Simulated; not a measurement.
**quintet MnH: levels of theory compared**

Wanted: a comparison of 4 runs (U-wB97M-V/STO-3G, UPBE/STO-3G, UMP2/STO-3G, UCCSDTQ/STO-3G) of quintet MnH. 

The calculation is run with an electronic-structure code.

21 further runs of the same task are left out: 21 that didn't finish.

### Step 1. Starting point

The species is MnH (2 atoms), meant as a quintet with charge 0. As SMILES of the parent species, `[H][Mn]`. The shape comes from GFN2-xTB, which is rough for such elements, and wasn't checked as a minimum. That shape belongs to the parent species and isn't relaxed for this state.

Bond lengths: Mn1–H2 1.624 Å.

### Step 2. A single-point energy at U-wB97M-V/STO-3G (run 1)

Contents of in.yaml:

```yaml
crystal:
  periodic: [false, false, false]
  atoms:
    - symbol: Mn
      position_ang: [0.000300, 0.005880, -0.812040]
    - symbol: H
      position_ang: [-0.000300, -0.005880, 0.812040]
basis:
  gaussian: {orbitals: STO-3G}
magnetization: {spin_polarized: true, initial_magnetization: 4}
hamiltonian: {xc: {name: wB97M-V}}
accuracy: high
```

Run with:

```sh
$ dft run in.yaml --threads 1 --pin off --max-ram 2610MiB --events-out events.jsonl --progress --plain --runs-dir runs
```

The program printed, shortened:

```text
Warning: RAYON_NUM_THREADS=1 ignored (pool sized by the plan → 1); use --threads N
Functional definition: wB97M-V
  name "wB97M-V"
[...]
  gx(w, u) = 1 - cx + cx01*u + cx10*w
  gss(w, u) = css00 + css04*u^4 + css10*w + css20*w^2 + css43*w^4*u^3
  gos(w, u) = cos00 + cos10*w + (cos20 + cos21*u)*w^2 + (cos60 + cos61*u)*w^6
[...]
      + integral(e_c_pw_mod_opposite_spin*gos(b97_w_opposite, b97_u_opposite)) + vv10(b, c)
369 factors; integrals over basis functions are off by at most 2.4e-9 eV
88 factors; integrals over basis functions are off by at most 5.1e-10 eV
[...]
mean field -31000.66655189 eV, -1139.2534827753 hartree, gradient 3.9e-8 eV, S^2 6.170366; 5 other end points of the search recorded, 0 dependent functions left out
reference -31000.66655409 eV, -1139.2534828562 hartree; 15, 11 occupied and 4, 8 virtual orbitals, 369 factors
Total energy: -31000.66655409 eV, -1139.2534828562 hartree
```

Run time: 46 s. Hardware: 1 thread of Arm Neoverse V1, shared host; peak memory 0.43 GiB.

### Step 3. The energy at UPBE/STO-3G (run 2)

Contents of molecule.yaml:

```yaml
crystal:
  periodic: [false, false, false]
  atoms:
    - symbol: Mn
      position_ang: [0.000300, 0.005880, -0.812040]
    - symbol: H
      position_ang: [-0.000300, -0.005880, 0.812040]
basis:
  gaussian:
    orbitals: STO-3G
hamiltonian:
  xc: {name: PBE}
magnetization:
  spin_polarized: true
  initial_magnetization: 4
accuracy: high
```

Run with:

```sh
$ dft run molecule.yaml --threads 1 --pin off --max-ram 2610MiB --events-out events.jsonl --progress --plain --runs-dir runs
```

The program printed, shortened:

```text
Warning: RAYON_NUM_THREADS=1 ignored (pool sized by the plan → 1); use --threads N
Functional definition: PBE
  name "PBE"
[...]
369 factors; integrals over basis functions are off by at most 2.4e-9 eV
[...]
mean field -30991.01678751 eV, -1138.8988604754 hartree, gradient 2.9e-9 eV, S^2 6.178565; 12 other end points of the search recorded, 0 dependent functions left out
reference -30991.01678921 eV, -1138.8988605379 hartree; 15, 11 occupied and 4, 8 virtual orbitals, 369 factors
Total energy: -30991.01678921 eV, -1138.8988605379 hartree
```

Run time: 7.5 s. Hardware: 1 thread of Arm Neoverse V1, shared host; peak memory 0.12 GiB.

### Step 4. A single-point energy at UMP2/STO-3G (run 3)

Contents of run.yaml:

```yaml
basis:
  gaussian:
    orbitals: STO-3G
crystal:
  periodic: [false, false, false]
  atoms:
    - symbol: Mn
      position_ang: [0.000300, 0.005880, -0.812040]
    - symbol: H
      position_ang: [-0.000300, -0.005880, 0.812040]
correlation:
  method: mp2
  frozen_orbitals: {H: 0, Mn: 5}
magnetization:
  spin_polarized: true
  initial_magnetization: 4
accuracy: high
```

Run with:

```sh
$ dft run run.yaml --threads 1 --pin off --max-ram 2610MiB --events-out events.jsonl --progress --plain --runs-dir runs
```

The program printed, shortened:

```text
Warning: RAYON_NUM_THREADS=1 ignored (pool sized by the plan → 1); use --threads N
Functional definition: HF
  name "HF"
[...]
369 factors; integrals over basis functions are off by at most 2.4e-9 eV
[...]
mean field -30972.20186834 eV, -1138.2074249491 hartree, gradient 2.5e-8 eV, S^2 6.238044; 16 other end points of the search recorded, 0 dependent functions left out
5 core orbitals not correlated: weight in the atoms' cores, before any rotation towards them, 1.000 or more for the frozen orbitals, at most 0.000 for the correlated occupied ones
reference -30972.20186834 eV, -1138.2074249491 hartree; 10, 6 occupied and 4, 8 virtual orbitals, 369 factors
second order -1.97291951 eV of doubles, -0.00000000 eV of singles
Total energy: -30974.17478785 eV, -1138.2799284038 hartree
```

Run time: 0.67 s. Hardware: 1 thread of Arm Neoverse V1, shared host; peak memory 0.082 GiB.

### Step 5. The energy at UCCSDTQ/STO-3G (run 4)

Contents of job.yaml:

```yaml
crystal:
  periodic: [false, false, false]
  atoms:
    - symbol: Mn
      position_ang: [0.000300, 0.005880, -0.812040]
    - symbol: H
      position_ang: [-0.000300, -0.005880, 0.812040]
basis:
  gaussian:
    orbitals: STO-3G
total_charge: 0
magnetization:
  spin_polarized: true
  initial_magnetization: 4
correlation:
  method: ccsdtq
  frozen_orbitals: {H: 0, Mn: 5}
accuracy: high
scf:
  omitted_lower_state_checks: [cluster_reference, increment]
```

Run with:

```sh
$ dft run job.yaml --threads 1 --pin off --max-ram 2610MiB --events-out events.jsonl --progress --plain --runs-dir runs
```

The program printed:

```text
Warning: RAYON_NUM_THREADS=1 ignored (pool sized by the plan → 1); use --threads N
[... 16 lines left out ...]
5 core orbitals not correlated: weight in the atoms' cores, before any rotation towards them, 1.000 or more for the frozen orbitals, at most 0.000 for the correlated occupied ones
[... 54 lines left out ...]
Total energy: -30974.98441438 eV, -1138.3096816299 hartree
Checks for a lower state left out: cluster_reference, increment
```

It took 94 s on 1 thread of Arm Neoverse V1, shared host; peak memory 0.47 GiB.

### Step 6. All runs side by side

```
run             level  frozen core orbitals   energy (Eh)   ⟨S²⟩  wall time
  1  U-wB97M-V/STO-3G                     –  -1139.253483  6.170       46 s
  2       UPBE/STO-3G                     –  -1138.898861  6.179      7.5 s
  3       UMP2/STO-3G                     5  -1138.279928  6.238     0.67 s
  4    UCCSDTQ/STO-3G                     5  -1138.309682  6.238       94 s
```

### Step 7. What came out

| quantity | value |
| --- | --- |
| run 4: total energy | -1138.30968 Eh |
| run 4: correlation energy (5 core orbitals frozen) | -102.3 mEh |
| run 4: ⟨S²⟩ of the reference determinant | 6.238 |
| run 4: T1 diagnostic | 0.032 |

**Reading.** Totals of different functionals can't be ranked against each other. In runs 1, 2, 3, 4 the basis is minimal, so the values are rough. Spin contamination of the reference: run 3 ⟨S²⟩ = 6.24, run 4 ⟨S²⟩ = 6.24, run 2 ⟨S²⟩ = 6.18, run 1 ⟨S²⟩ = 6.17. All runs together took 2.5 min, the longest 94 s.
